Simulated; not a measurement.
This session for an atomisation energy of BH₅NPS, SMILES NBPS with the program's Python interface holds a mistake.

The cells in order, each with its output:

In [1]:
```python
from collections import Counter

import dft as az
```

In [2]:
```python
def total_energy(molecule, charge=0, unpaired=0):
    calc = (
        molecule.calculation()
        .basis(gaussian="aug-cc-pVDZ")
        .functional("r2scan")
    )
    if charge:
        calc = calc.charge(charge)
    if unpaired:
        calc = calc.spin("collinear", total=unpaired)
    return calc.run().report["free_energy_ev"]
```

In [3]:
```python
GEOMETRY = """
N     0.63720    1.34550   -0.70540
B     0.81340   -0.08800   -0.42820
P    -0.71440   -1.29230   -0.28160
S    -1.02210   -0.74690    1.77750
H     0.02120    1.44060   -1.60850
H     0.00290    1.78770    0.05750
H     1.94570   -0.50140   -0.34760
H     0.18320   -2.41760    0.08070
H    -4.07483    0.98000    3.28809
"""
```

In [4]:
```python
mol = az.Crystal.molecule()
for line in GEOMETRY.strip().splitlines():
    symbol, *xyz = line.split()
    mol = mol.atom(symbol, [float(v) for v in xyz])
```

In [5]:
```python
# Hund ground states
unpaired = {"N": 3, "B": 1, "P": 3, "S": 2, "H": 1}
counts = Counter(site.symbol for site in mol.cartesian_sites)
atom_energy = {s: total_energy(az.Crystal.molecule().atom(s, (0, 0, 0)), 0, unpaired[s]) for s in counts}
whole = total_energy(mol, 0, 0)
for s, e in atom_energy.items():
    print(f"{s:2s} x{counts[s]}  {e:14.5f} eV")
print(f"BH5NPS: {whole:.5f} eV")
split = sum(counts[s] * e for s, e in atom_energy.items()) - whole
print(f"atomisation energy (no zero-point term): {split:.3f} eV, {split / sum(counts.values()):.3f} eV an atom")
```
```text
N  x1     -1484.95741 eV
B  x1      -670.34466 eV
P  x1     -9285.51080 eV
S  x1    -10832.28143 eV
H  x5       -13.59129 eV
BH5NPS: -22364.76251 eV
atomisation energy (no zero-point term): 23.712 eV, 2.635 eV an atom
```

No error stopped it. What is wrong with the input all the same?

The fault: one atom is pulled far from the rest. The change:

```diff
--- before
+++ after
@@
 H     0.18320   -2.41760    0.08070
-H    -4.07483    0.98000    3.28809
+H    -1.77860    0.42620    1.43860
 """
```

Run as a notebook:

(earlier cells as before)

```python
GEOMETRY = """
N     0.63720    1.34550   -0.70540
B     0.81340   -0.08800   -0.42820
P    -0.71440   -1.29230   -0.28160
S    -1.02210   -0.74690    1.77750
H     0.02120    1.44060   -1.60850
H     0.00290    1.78770    0.05750
H     1.94570   -0.50140   -0.34760
H     0.18320   -2.41760    0.08070
H    -1.77860    0.42620    1.43860
"""
```

```python
mol = az.Crystal.molecule()
for line in GEOMETRY.strip().splitlines():
    symbol, *xyz = line.split()
    mol = mol.atom(symbol, [float(v) for v in xyz])
```

```python
# Hund ground states
unpaired = {"N": 3, "B": 1, "P": 3, "S": 2, "H": 1}
counts = Counter(site.symbol for site in mol.cartesian_sites)
atom_energy = {s: total_energy(az.Crystal.molecule().atom(s, (0, 0, 0)), 0, unpaired[s]) for s in counts}
whole = total_energy(mol, 0, 0)
for s, e in atom_energy.items():
    print(f"{s:2s} x{counts[s]}  {e:14.5f} eV")
print(f"BH5NPS: {whole:.5f} eV")
split = sum(counts[s] * e for s, e in atom_energy.items()) - whole
print(f"atomisation energy (no zero-point term): {split:.3f} eV, {split / sum(counts.values()):.3f} eV an atom")
```

    N  x1     -1484.95741 eV
    B  x1      -670.34466 eV
    P  x1     -9285.51080 eV
    S  x1    -10832.28143 eV
    H  x5       -13.59129 eV
    BH5NPS: -22369.40923 eV
    atomisation energy (no zero-point term): 28.358 eV, 3.151 eV an atom

What to keep in mind:
- Total energies depend on the basis set; only differences at equal settings carry meaning.
- The geometry is a force-field or estimated start, not a minimum of this method, and the basis set is short of its limit. All parts are taken at fixed geometry, without zero-point energy.
- For Al to Cl the sets with a tight d function, cc-pV(X+d)Z, are usual.
- Finished in 14 s on 1 thread of Arm Neoverse V1 (shared host), peak memory 0.28 GiB.
